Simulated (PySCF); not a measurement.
# CH4AlBrO (SMILES [CH3][Al]([OH])[Br]): BLYP/def2-SVP

Aim: the vertical ionisation energy of CH4AlBrO at BLYP/def2-SVP, from 2 runs. Input form: a Python script.

Program for the calculation: PySCF 2.14.0.

## Step 1: The structure to begin with

CH4AlBrO has 8 atoms, charge 0, and is taken as a singlet. As SMILES, `[CH3][Al]([OH])[Br]`. The coordinates come from a PBE0-D4/def2-TZVP relaxation. This is one conformer, not always the lowest.

Bond lengths: C1–Al2 1.930 Å, Al2–O3 1.689 Å, Al2–Br4 2.266 Å, C1–H5 1.093 Å, C1–H6 1.092 Å, C1–H7 1.093 Å, O3–H8 0.956 Å. Angles: C1–Al2–O3 120.9°, C1–Al2–Br4 121.3°, O3–Al2–Br4 117.8°, Al2–C1–H5 110.8°, Al2–C1–H6 111.3°, Al2–C1–H7 110.8°, Al2–O3–H8 123.2°, H5–C1–H6 108.5°, H5–C1–H7 106.9°, H6–C1–H7 108.5°.

## Step 2: The energy at BLYP/def2-SVP

run.py

```python
# [CH3][Al]([OH])[Br]
from pyscf import gto, dft

system = gto.M(
    atom='''
C      0.080880     2.452298    -0.159493
Al    -0.165729    -1.185236    -0.242830
O      1.002878    -2.961579     2.137469
Br    -2.024842    -3.216314    -3.522261
H     -1.794484     3.315713    -0.243397
H      1.023665     3.100852     1.557323
H      1.137426     3.152441    -1.791460
H      0.914816    -4.766078     2.159579
''',
    verbose=4,
    unit='bohr',
    max_memory=1860,
    basis='def2-svp',
)

mf = dft.RKS(system, xc='blyp')
mf.conv_tol = 1e-10
mf.grids.level = 7
mf.kernel()
if not mf.converged:
    mf = mf.newton().run(mf.mo_coeff, mf.mo_occ)

etot = mf.e_tot
print('E(%s) = %.9f' % ('BLYP', etot))
```

Launch:

```console
$ OMP_NUM_THREADS=1 python run.py
```

Output:

```text
PySCF version 2.14.0

[... 82 lines left out ...]
converged SCF energy = -2931.96024755122
E(BLYP) = -2931.960247551
```

It took 52 s on 1 thread of Arm Neoverse V1, shared host; peak memory 0.53 GiB.

## Step 3: The doublet cation, same level

mol.xyz

```xyz
8
CH4AlBrO
C      0.042800     1.297700    -0.084400
Al    -0.087700    -0.627200    -0.128500
O      0.530700    -1.567200     1.131100
Br    -1.071500    -1.702000    -1.863900
H     -0.949600     1.754600    -0.128800
H      0.541700     1.640900     0.824100
H      0.601900     1.668200    -0.948000
H      0.484100    -2.522100     1.142800
```

input.py

```python
from pyscf import gto, dft

mol = gto.Mole()
mol.atom = 'mol.xyz'
mol.basis = 'def2-svp'
mol.verbose = 4
mol.spin = 1
mol.charge = 1
mol.max_memory = 1860
mol.build()

ks = dft.UKS(mol, xc='blyp')
ks.conv_tol = 1e-10
ks.grids.level = 7
ks.kernel()
if not ks.converged:
    ks = ks.newton().run(ks.mo_coeff, ks.mo_occ)

etot = ks.e_tot
print('E(%s) = %.9f' % ('BLYP', etot))
```

Launch:

```console
$ OMP_NUM_THREADS=1 python input.py
```

Output:

```text
PySCF version 2.14.0

[... 59 lines left out ...]
WARN: HOMO -0.306018402839525 >= LUMO -0.306018402839526
[... 28 lines left out ...]
WARN: beta  nocc = 32  HOMO -0.47141448711623 >= LUMO -0.471264921420782
[... 1 line left out ...]
WARN: HOMO -0.47141448711623 >= LUMO -0.471264921420782
[... 50 lines left out ...]
converged SCF energy = -2931.60103967256  <S^2> = 0.7520757  2S+1 = 2.0020746
E(BLYP) = -2931.601039673
```

It took 2.4 min on 1 thread of Arm Neoverse V1, shared host; peak memory 0.55 GiB.

## Step 4: What came out

Level: BLYP/def2-SVP.

| quantity | value |
| --- | --- |
| singlet CH4AlBrO: total energy | -2931.96025 Eh |
| singlet CH4AlBrO: dipole moment | 0.72 D |
| singlet CH4AlBrO: HOMO energy | -6.61 eV |
| singlet CH4AlBrO: LUMO energy | -0.82 eV |
| singlet CH4AlBrO: HOMO–LUMO gap | 5.78 eV |
| doublet cation: total energy | -2931.60104 Eh |
| doublet cation: HOMO energy (highest over α and β) | -12.94 eV |
| doublet cation: LUMO energy (lowest over α and β) | -12.83 eV |
| doublet cation: ⟨S²⟩ | 0.752 |
| vertical ionisation energy (to the doublet cation) | 9.775 eV |

What this shows: Removing an electron at fixed nuclei costs 9.77 eV (225 kcal/mol). The negative HOMO energy of the first species, 6.61 eV, lies 3.17 eV below that difference. Mulliken charges (singlet CH4AlBrO) run from -0.37 on O3 to +0.60 on Al2. Mulliken charges (doublet cation) run from -0.26 on O3 to +0.74 on Al2; they depend strongly on the basis.
